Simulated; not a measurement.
# GeBr2: further runs on a relaxed guess

Aim: for this structure of GeBr2, compute bands, density of states and charges, tighten the relaxation and compute its phonons.

Method: DFT PBE, scalar-relativistic, plane waves, PAW.

**1. The structure to begin with**

It takes space group P-1 (No. 2, triclinic). Conventional cell: a = 7.082 Å, b = 8.538 Å, c = 30.217 Å, α = 90.00°, β = 90.00°, γ = 90.06°. Around Ge (site symmetry 1) lie 4 Br at 2.61 to 2.92 Å. Around Ge (site symmetry 1) lie 4 Br at 2.61 to 2.93 Å. Br (site symmetry 1) is surrounded by 2 Ge at 2.65 to 2.80 Å. Br (site symmetry 1) has 2 Ge at 2.61 to 2.92 Å as nearest neighbours. Br (site symmetry 1) has 2 Ge at 2.61 to 2.93 Å as nearest neighbours. Around Br (site symmetry 1) lie 2 Ge at 2.65 to 2.81 Å.

Coordinates:

```
Ge Br
1.0
     8.53752    0.00605    0.00000
     0.00188    7.08156    0.00000
     0.00000    0.00000   30.21711
Ge Br
4 8
Direct
  0.00368 0.02113 0.26236
  0.50365 0.97907 0.26724
  0.24637 0.52079 0.26232
  0.74628 0.47896 0.26710
  0.22279 0.18528 0.21361
  0.78165 0.14667 0.21064
  0.96835 0.35326 0.31881
  0.52729 0.31479 0.31589
  0.28163 0.85415 0.31887
  0.72298 0.81499 0.31592
  0.46830 0.64602 0.21064
  0.02703 0.68489 0.21360
```

The cell was relaxed beforehand at this level, from a generated guess; it needn't be the stable form of this composition. At a tolerance of 0.02 Å it has layer group p2_1/b11 (No. 17); it has 5.04 Å²/atom, an uncorrected energy of -0.58 eV/atom over the elements.

It is a sheet, periodic along a and b, with vacuum along c; volumes and pressures of the box carry no meaning, and space groups named for it are those of the box.

**2. Bands, states and charges**

Contents of input.yaml:

```yaml
crystal:
  lattice:
    - [8.537522, 0.006055, 0.0]
    - [0.001884, 7.081559, 0.0]
    - [0.0, 0.0, 30.217114]
  atoms:
    - { symbol: Ge, position: [0.00368, 0.021132, 0.262361] }
    - { symbol: Ge, position: [0.503651, -0.020931, 0.267239] }
    - { symbol: Ge, position: [0.246369, 0.520791, 0.262317] }
    - { symbol: Ge, position: [0.746279, 0.47896, 0.2671] }
    - { symbol: Br, position: [0.222792, 0.185284, 0.213615] }
    - { symbol: Br, position: [0.781652, 0.146666, 0.210639] }
    - { symbol: Br, position: [-0.031653, 0.353258, 0.318808] }
    - { symbol: Br, position: [0.527295, 0.314791, 0.315892] }
    - { symbol: Br, position: [0.281633, 0.854149, 0.318871] }
    - { symbol: Br, position: [0.722976, 0.814985, 0.315923] }
    - { symbol: Br, position: [0.468295, 0.646023, 0.210644] }
    - { symbol: Br, position: [1.027031, 0.684893, 0.213598] }
  periodic: [true, true, false]
basis:
  ecutwfc: 420
kpoints:
  mp_grid: { grid: [4, 4, 1] }
  band_path:
    path: [[0.5, 0.0, 0.0], [0.0, 0.0, 0.0], [0.0, -0.5, 0.0]]
    npoints: 10
hamiltonian:
  xc: pbe
scf:
  occupations: { method: gaussian, width: 0.02 }
  n_extra_bands: 30
output:
  forces: true
  stress: true
  eigenvalues: true
  populations: true
  dos: { projected: true, de: 0.02, nscf_kmesh: { grid: [6, 6, 1] } }
  bader: false
  write_density: true
  write_potential: true
  elf: true
  volumetric_format: npy
```

On the command line:

```bash
> dft run input.yaml --threads 4 --pin off --max-ram 8192MiB --backend cpu --events-out ev --progress --plain --runs-dir out
```

The log of the run:

```text
Warning: RAYON_NUM_THREADS=4 ignored (pool sized by the plan → 4); use --threads N
scf.n_extra_bands = 30 over 56 filled bands (N_el = 112.0): the run solves 86 bands
Engine: dft, aarch64-unknown-linux-gnu
Pseudopotentials: kind: paw
Pseudopotential: Ge, paw, valence charge 14, recommended cutoff 420 eV (normal), Ge.paw
Pseudopotential: Br, paw, valence charge 7, recommended cutoff 420 eV (normal), Br.paw
Functional definition: PBE
  parameter kappa = 0.804
  parameter beta = 0.06672455060314922
  exchange = pbe_x(kappa = kappa, mu = beta*pi^2/3)
  correlation = pbe_c(beta = beta)
Crystal: 12 atoms, lattice volume = 1826.895 Å³
Basis set: ecut = 420 eV, 35743 PW (Γ), exchange–correlation on 120×96×432 points (8 copies of the dense FFT grid, shifted against one another)
Bands: 86, of which v1, the nominal top of the filled ones, is band 56 counted from 1 (55 counted from 0)
Symmetry: 1 space group operations
Space group: P1 (ITA 1), of the structure as read, at distance tolerance 1.2e-4 Å
k-points: 10 of 16 (time reversal used)
Non-local potential: Ge, projectors of the file, l = 0: 2, l = 1: 2, l = 2: 3, l = 3: 1
Non-local potential: Br, projectors of the file, l = 0: 2, l = 1: 2, l = 2: 2
PAW form: soft (Blöchl's): semilocal exchange-correlation on the pseudo side does not see the compensation charge
PAW one-centre angular grid: Ge, 590 points (default); XC on 64 Gauss nodes
PAW one-centre angular grid: Br, 110 points (default); XC on 64 Gauss nodes
Initial density: superposition of atomic densities (neutral atoms: chi_scale 0, normalization atom), corrected by the library's trained network
Initial wavefunctions: pseudopotential atomic-orbital guess
Functional: x = pbe(κ = 0.804, μ = 0.2195149727645171), c = pbe(β = 0.06672455060314922)
SCF iter   1: F=—  HF=-39452.384773 eV  |F-HF|=—  |Δ(HF+E_count)|=         —  Δρ=5.44e-4  dr2=7.87e-3  ethr=1.77e-3  ⟨swp⟩=9.9  Hψ=5076  notcnv=0  defer=120
preconditioner: auto → Resta (q_TF=auto, 1.713 Å⁻¹)  ε∞=1.4  [insulator: Δε(μ)=2.537 eV  Ē_g=11.241 eV  σ=0.020 eV  W_gap=1.00  n_scr=146 (ndim 8)  ℏωp=7.4 eV  f_vac=0.770  D(μ)=0.00/eV (n_scr^D=0)  ε∞_Penn≈1.4  vacuum switching on, ρ_ref=9.2e-3 e/Å³]
SCF iter   2: F=—  HF=-39452.384278 eV  |F-HF|=—  |Δ(HF+E_count)|=   4.94e-4  Δρ=2.74e-4  dr2=2.00e-3  ethr=7.03e-6  ⟨swp⟩=3.0  Hψ=1922  notcnv=0  defer=238
SCF iter   3: F=—  HF=-39452.384569 eV  |F-HF|=—  |Δ(HF+E_count)|=   2.90e-4  Δρ=1.35e-4  dr2=3.27e-4  ethr=1.78e-6  ⟨swp⟩=3.0  Hψ=1443  notcnv=0  defer=238
SCF iter   4: F=—  HF=-39452.385048 eV  |F-HF|=—  |Δ(HF+E_count)|=   4.80e-4  Δρ=4.89e-5  dr2=9.43e-5  ethr=2.92e-7  ⟨swp⟩=2.0  Hψ=982  notcnv=0  defer=238
SCF iter   5: F=—  HF=-39452.385320 eV  |F-HF|=—  |Δ(HF+E_count)|=   2.71e-4  Δρ=2.58e-5  dr2=5.59e-5  ethr=8.42e-8  ⟨swp⟩=3.0  Hψ=1429  notcnv=0  defer=238
SCF iter   6: F=—  HF=-39452.385317 eV  |F-HF|=—  |Δ(HF+E_count)|=   2.42e-6  Δρ=1.40e-5  dr2=5.83e-6  ethr=4.99e-8  ⟨swp⟩=2.1  Hψ=797  notcnv=0  defer=238
SCF iter   7: F=—  HF=-39452.385319 eV  |F-HF|=—  |Δ(HF+E_count)|=   1.30e-6  Δρ=5.56e-6  dr2=4.19e-7  ethr=5.21e-9  ⟨swp⟩=2.2  Hψ=893  notcnv=0  defer=238
SCF iter   8: F=-39452.385319 eV  HF=-39452.385319 eV  |F-HF|=1.86e-8  |Δ(HF+E_count)|=   7.88e-7  Δρ=1.14e-6  dr2=2.75e-8  ethr=8.93e-11  ⟨swp⟩=34.8  Hψ=11006  notcnv=0
SCF 1 converged in 8 iterations: F = -39452.385319 eV  dr2 = 2.75e-8
NSCF: frozen V_eff on 21 k-points
NSCF: frozen V_eff on 20 k-points
WARN: The output density's exchange-correlation potential varies sharply where the density is thin. Do not read a vacuum level from v_tot or v_xc, or from such a field of the output density. On a cell that repeats whose density bears no net charge and no dipole along the vacuum's axis use v_es (v_loc + v_h of the components); under efield.dipole_correction with no amplitude use v_es + v_field, which holds any external_charges[].barrier, or the levels of the report's work_function block, which leave it out; under a non-zero efield.amplitude the vacuum is tilted and has no level; on a cell that repeats and bears such a dipole with no correction it is tilted too, and efield.dipole_correction with no amplitude gives each side of its ramp a level where efield: is served; in a cell that repeats whose density bears a net charge (total_charge, or a fill off its count) it is curved and has none; of a slab under crystal.periodic whose density bears no net charge use v_es, which has a level on each side, short of where the two are joined; of another it falls or rises all the way out and has none; of a slab beside external_charges read slab_vacuum_level instead, which it has where they leave it neutral. The grid or the basis barely resolves most such structure, and the values can differ between equally converged runs; as a rule a tighter scf.convergence.dr2_threshold does not remove it. Where the density itself ripples (under the LDA too) a higher basis.ecutwfc lessens it. The files hold the spikes' plane waves up to the density's cutoff. Files: v_tot_of_output_density and the like, and their columns of v_z.tsv (output.write_potential); v_xc_of_output_density and the like, and their columns of v_comp_z.tsv (output.write_potential_components). Measured: with its Gaussian average of σ = 0.25 Å subtracted twice, the exchange-correlation potential is over 0.1 eV at 162 of the grid points where the equally averaged density (valence and model cores) is under 1e-3 e/Å³, and 0.236 eV at the most among them, at an averaged density of 9.4e-4 e/Å³. The input density's (outcome.potential() and, of a run that writes arrays, v_tot and v_xc) is over 0.1 eV, so measured, at 162 points of its own thin density, 0.231 eV at the most. See output.write_potential in the manual, Limitations
SCF converged after 8 iterations
Free energy (F): -39452.385319 eV
Harris-Foulkes:  -39452.385319 eV  (|F-HF|=1.86e-8)
Internal energy: -39452.385319 eV  (E = F + TS)
E sigma→0 (E₀):  -39452.385319 eV
Fermi energy:    -5.380744 eV
--- Per-component energies (eV) ---
  E_band       = -2055.219197
  E_kinetic    = 1491.044966
  E_local      = -127621.682359  (includes V_loc(G=0)·N_el)
  E_nonlocal   = 2209.916376
  E_hartree    = 62115.085830
  E_xc         = -2409.091944
  E_vxc        = -1073.401940  (∫ρ·V_xc dr)
  E_paw        = -26024.203723  (= ΣΔE_a)
  E_vpaw       = -1291.261550  (= ΣTr[D̂ρ^β])
  E_aug_tail   = 0.001161  (compensation charges beyond the density's cutoff)
  E_ewald      = 50786.544374
  E_smearing   = -0.000000  (= −TS)
  E_closure    = -0.000000  (closes the sum)
  Σ components = -39452.385319   (vs F -39452.385319, Δ=0.00e0)
--- Forces (eV/Å), atoms counted from 1 ---
  atom   1  Ge    -0.00067154    -0.00291606    -0.00041401
  atom   2  Ge     0.00127666     0.00181529    -0.00220743
  atom   3  Ge    -0.00195971     0.00070825    -0.00228361
  atom   4  Ge     0.00061596     0.00147918    -0.00030874
  atom   5  Br    -0.00154011    -0.00700191     0.00132461
  atom   6  Br    -0.00168865    -0.00116819     0.00241521
  atom   7  Br     0.00176944     0.00232326    -0.00041364
  atom   8  Br     0.00120365     0.00764072    -0.00110999
  atom   9  Br    -0.00015922    -0.00089595    -0.00164463
  atom  10  Br    -0.00341950     0.00636825    -0.00176965
  atom  11  Br    -0.00021864    -0.00112235     0.00365559
  atom  12  Br     0.00479168    -0.00723127     0.00275806
  max |Σ_I F_I| component: 1.77e-6 eV/Å
--- 2D stress c σ (N/m, compression-positive) ---
       -0.014713      -0.005524      -0.000000
       -0.005524      -0.000911       0.000000
        0.000000       0.000000       0.000000
  P = ½ c Tr σ = -0.0078 N/m
--- Band table (eV; the first three rows and the last of 10) ---
  k-point 0: bands = ["-30.5257", "-30.5233", "-30.5219", "-30.5213", "-30.5184", "-30.5180", "-30.5172", "-30.5158", "-30.5076", "-30.5071", "-30.5064", "-30.5063", "-30.5056", "-30.5048", "-30.5044", "-30.5036", "-30.4970", "-30.4960", "-30.4955", "-30.4942", "-20.8810", "-20.5194", "-20.4032", "-20.3023", "-20.2476", "-20.2428", "-20.1987", "-20.1859", "-13.7345", "-13.7103", "-13.5946", "-13.0997", "-10.2742", "-9.7658", "-9.7579", "-9.6338", "-9.4918", "-9.3403", "-8.9581", "-8.9000", "-8.6565", "-8.4313", "-8.4046", "-8.2584", "-8.0266", "-7.9633", "-7.8305", "-7.8004", "-7.7893", "-7.7693", "-7.6649", "-7.5858", "-7.2351", "-7.1538", "-6.8085", "-6.6801", "-4.1178", "-3.1414", "-3.0389", "-2.9641", "-2.7153", "-2.5878", "-2.3207", "-2.2990", "-2.2913", "-1.9743 (-1.9743°)", "-1.9526 (-1.9526°)", "-1.8822 (-1.8821°)", "-0.5450 (-0.5465°)", "-0.3801 (-0.3842°)", "0.1480", "0.5176", "0.6160", "1.1747", "1.2149", "1.2438", "1.2877", "1.2995", "1.4008", "1.5348", "1.6095", "1.6139", "1.9903", "2.0242", "2.0801", "2.2156"]
  k-point 1: bands = ["-30.5252", "-30.5233", "-30.5224", "-30.5217", "-30.5183", "-30.5179", "-30.5172", "-30.5160", "-30.5076", "-30.5071", "-30.5065", "-30.5059", "-30.5055", "-30.5049", "-30.5044", "-30.5036", "-30.4970", "-30.4960", "-30.4955", "-30.4942", "-20.8193", "-20.4802", "-20.4699", "-20.3450", "-20.2755", "-20.2666", "-20.1708", "-20.1684", "-13.7300", "-13.6341", "-13.5951", "-13.1612", "-10.0707", "-10.0194", "-9.9594", "-9.2941", "-9.2785", "-9.2109", "-8.9937", "-8.9103", "-8.6531", "-8.5420", "-8.4278", "-8.2954", "-8.0639", "-8.0487", "-7.9612", "-7.9210", "-7.8210", "-7.7829", "-7.6670", "-7.5885", "-7.1073", "-6.9802", "-6.9368", "-6.7736", "-3.6916", "-3.2233", "-3.1091", "-2.8902", "-2.8306", "-2.7840", "-2.4053", "-2.3202", "-2.2649", "-2.0291", "-1.8901", "-1.8475", "-0.3089 (-0.3109°)", "-0.2337 (-0.2369°)", "0.2822", "0.3478", "0.4353", "0.7516", "0.7834", "0.9079", "1.2932", "1.3474", "1.4698", "1.5673", "1.6778", "1.8203", "1.9445", "2.0959", "2.1406", "2.1907"]
  k-point 2: bands = ["-30.5243", "-30.5234", "-30.5231", "-30.5221", "-30.5182", "-30.5175", "-30.5174", "-30.5163", "-30.5076", "-30.5071", "-30.5063", "-30.5057", "-30.5055", "-30.5049", "-30.5045", "-30.5037", "-30.4970", "-30.4960", "-30.4955", "-30.4942", "-20.6608", "-20.6549", "-20.3876", "-20.3835", "-20.3065", "-20.3057", "-20.1559", "-20.1557", "-13.7004", "-13.6988", "-13.3522", "-13.3488", "-10.1202", "-10.1184", "-9.5212", "-9.5182", "-9.0285", "-9.0228", "-8.9116", "-8.9079", "-8.8082", "-8.8037", "-8.5089", "-8.5028", "-7.9994", "-7.9940", "-7.9276", "-7.9254", "-7.8079", "-7.8065", "-7.6258", "-7.6252", "-7.1865", "-7.1821", "-6.7682", "-6.7639", "-3.3782", "-3.3742", "-3.1927", "-3.1861", "-2.5232", "-2.5210", "-2.4674", "-2.4580", "-2.2259", "-2.2242", "-1.8379", "-1.8370", "-0.0460 (-0.0462°)", "-0.0453 (-0.0454°)", "0.1492 (0.1484°)", "0.1498 (0.1490°)", "0.3442 (0.3412°)", "0.3457 (0.3427°)", "0.9534", "0.9587", "1.2494", "1.2494", "1.3859", "1.3862", "1.8758", "1.8806", "1.8989", "1.9031", "2.0486", "2.0513"]
  k-point 9: bands = ["-30.5240", "-30.5235", "-30.5231", "-30.5222", "-30.5182", "-30.5176", "-30.5173", "-30.5163", "-30.5073", "-30.5066", "-30.5065", "-30.5060", "-30.5053", "-30.5051", "-30.5045", "-30.5040", "-30.4968", "-30.4958", "-30.4958", "-30.4944", "-20.5865", "-20.5814", "-20.5170", "-20.5111", "-20.2337", "-20.2298", "-20.1802", "-20.1792", "-13.5640", "-13.5595", "-13.4632", "-13.4612", "-9.7579", "-9.7575", "-9.6803", "-9.6776", "-9.4406", "-9.4390", "-9.0588", "-9.0530", "-8.6201", "-8.6159", "-8.5435", "-8.5409", "-8.1109", "-8.1059", "-8.0036", "-7.9979", "-7.7648", "-7.7624", "-7.6642", "-7.6615", "-6.8227", "-6.8178", "-6.7749", "-6.7711", "-3.0711", "-3.0690", "-2.9557", "-2.9458", "-2.5950", "-2.5930", "-2.5605", "-2.5556", "-2.2903", "-2.2884", "-2.0157", "-2.0122", "0.3902 (0.3901°)", "0.3921 (0.3920°)", "0.5023 (0.5019°)", "0.5054 (0.5051°)", "0.6495 (0.6488°)", "0.6535 (0.6529°)", "0.6932 (0.6919°)", "0.6950 (0.6937°)", "0.8627 (0.8599°)", "0.8658 (0.8630°)", "1.1196 (1.1129°)", "1.1231 (1.1162°)", "1.6840", "1.6869", "1.7030", "1.7054", "1.8126", "1.8142"]
  ° read free of the cell's end (the report's vacuum.weakly_bound_levels)
--- Löwdin populations: 12 sites ---
  site symbol       q [e]
     0     Ge     13.6443
     1     Ge     13.6445
     2     Ge     13.6444
     3     Ge     13.6442
     4     Br      7.1243
     5     Br      7.1483
     6     Br      7.1480
     7     Br      7.1245
     8     Br      7.1486
     9     Br      7.1253
    10     Br      7.1486
    11     Br      7.1256
  spilling = 0.002942 (of n_electrons = 112.000000)
```

Run time: 4.8 min. Hardware: 4 threads of Arm Neoverse V2, shared host; peak memory 5.3 GiB.

Site by site:

```csv
atom,Löwdin electrons
Ge1,13.64
Ge2,13.64
Ge3,13.64
Ge4,13.64
Br5,7.12
Br6,7.15
Br7,7.15
Br8,7.12
Br9,7.15
Br10,7.13
Br11,7.15
Br12,7.13
```

The Löwdin counts miss 0.33 of the 112 electrons, which the atomic orbitals do not span, so they are no charges.

From bands.tsv, the levels nearest the gap at the path's corners, in eV from the valence-band top:

```
point  band 53  band 54  band 55  band 56  band 57  band 58  band 59  band 60
    Y    -0.17    -0.16    -0.02    -0.02     3.29     3.29     3.73     3.73
    Γ    -0.60    -0.52    -0.18    -0.05     2.51     3.49     3.59     3.67
    Z    -0.55    -0.55    -0.14    -0.13     3.25     3.26     3.44     3.45
```

Highest filled and lowest empty level along the path:

```
distance (1/Å)  highest filled (eV)  lowest empty (eV)
          0.00                -0.02               3.29
          0.15                 0.00               2.91
          0.29                -0.04               2.57
          0.46                -0.09               2.60
          0.63                -0.10               3.05
          0.81                -0.13               3.25
```

Counts of states by energy window (eV from the valence-band top), total and by projection:

```
from  to  total  Ge 4s  Ge 4p  Br 4p
  -7  -6   4.72   3.20   0.01   1.10
  -6  -5   0.00   0.00   0.00   0.00
  -5  -4   0.00   0.00   0.00   0.00
  -4  -3   6.09   0.03   1.72   4.20
  -3  -2  13.22   0.12   2.77  10.11
  -2  -1  19.04   0.09   0.74  18.04
  -1   0   9.62   1.64   0.29   7.61
   0   1   0.04   0.01   0.00   0.03
   1   2   0.00   0.00   0.00   0.00
   2   3   0.61   0.00   0.46   0.07
   3   4   9.48   0.04   6.77   1.85
   4   5  13.91   0.04   9.00   3.74
   5   6   0.00   0.00   0.00   0.00
   6   7   6.60   0.00   0.07   0.03
   7   8  14.53   0.00   0.13   0.05
```

A further 59 or so states lie below the table's range.

Density in a lattice plane of the grid's cell (edges 8.54 and 7.08 Å, at 0.211 of the third edge), which holds Br.

Ten even steps from ' ' (0.01 e/Å³) to '@' (1.15 e/Å³):
```
                                                
......                                        ..
****==::          ..::::::..                ..--
@@@@@@++..      ..--##@@%%++::            ..==%%
--::%%##::      ::##@@++##@@==..          ..++@@
%%##@@**::    ..--%%%%::++@@++..          ..==@@
****++::..      ::++@@@@@@##--..            ..==
......          ....--==--::..                ..
                                                
        ........                                
      ::==****--..                ..::::::..    
    ::++@@%%@@%%==..            ::++%%@@##--..  
    ::##%%::--@@++..          ..==@@##==@@##::  
    ::**@@##%%@@==..          ..++@@++::%%%%--..
    ..::++****==..            ..--##@@@@@@++::  
        ........                ..::--==--....  
```
Columns run along the first of these edges and rows up along the second, over one cell in 24 and 16 even steps from the bottom left corner. Atoms in the plane (fractional): Br at (0.22, 0.19), Br at (0.78, 0.15), Br at (0.47, 0.65), Br at (0.03, 0.68).

ELF in the same plane.

Values, 10 rows by 12 columns:
```
0.33 0.27 0.04 0.03 0.02 0.10 0.12 0.04 0.05 0.27 0.10 0.08
0.86 0.87 0.58 0.03 0.42 0.80 0.80 0.51 0.04 0.01 0.09 0.70
0.01 0.43 0.74 0.06 0.73 0.62 0.34 0.84 0.24 0.01 0.34 0.87
0.73 0.82 0.58 0.09 0.71 0.50 0.29 0.86 0.17 0.05 0.15 0.84
0.70 0.52 0.11 0.08 0.31 0.79 0.86 0.62 0.07 0.15 0.05 0.33
0.03 0.04 0.27 0.33 0.08 0.11 0.28 0.04 0.04 0.12 0.10 0.02
0.02 0.58 0.87 0.86 0.70 0.09 0.01 0.04 0.51 0.81 0.80 0.42
0.06 0.74 0.43 0.02 0.86 0.33 0.01 0.23 0.83 0.32 0.62 0.73
0.09 0.57 0.82 0.73 0.84 0.15 0.04 0.16 0.86 0.29 0.52 0.71
0.08 0.11 0.52 0.69 0.33 0.05 0.15 0.06 0.60 0.86 0.79 0.31
```
Columns run along the first of these edges and rows up along the second, over one cell in 12 and 10 even steps from the bottom left corner. Atoms in the plane (fractional): Br at (0.22, 0.19), Br at (0.78, 0.15), Br at (0.47, 0.65), Br at (0.03, 0.68).

Both are smooth fields of the valence electrons: close to the nuclei they are not physical.

The highest ELF values outside the cores: 0.91 in the shell around Br, 0.9 Å from Br; 0.91 beside Br, off the lines to its neighbours, 1.0 Å from Br; 0.66 beside Ge, off the lines to its neighbours, 1.3 Å from Ge.

(Continued in part 2 of 3.)
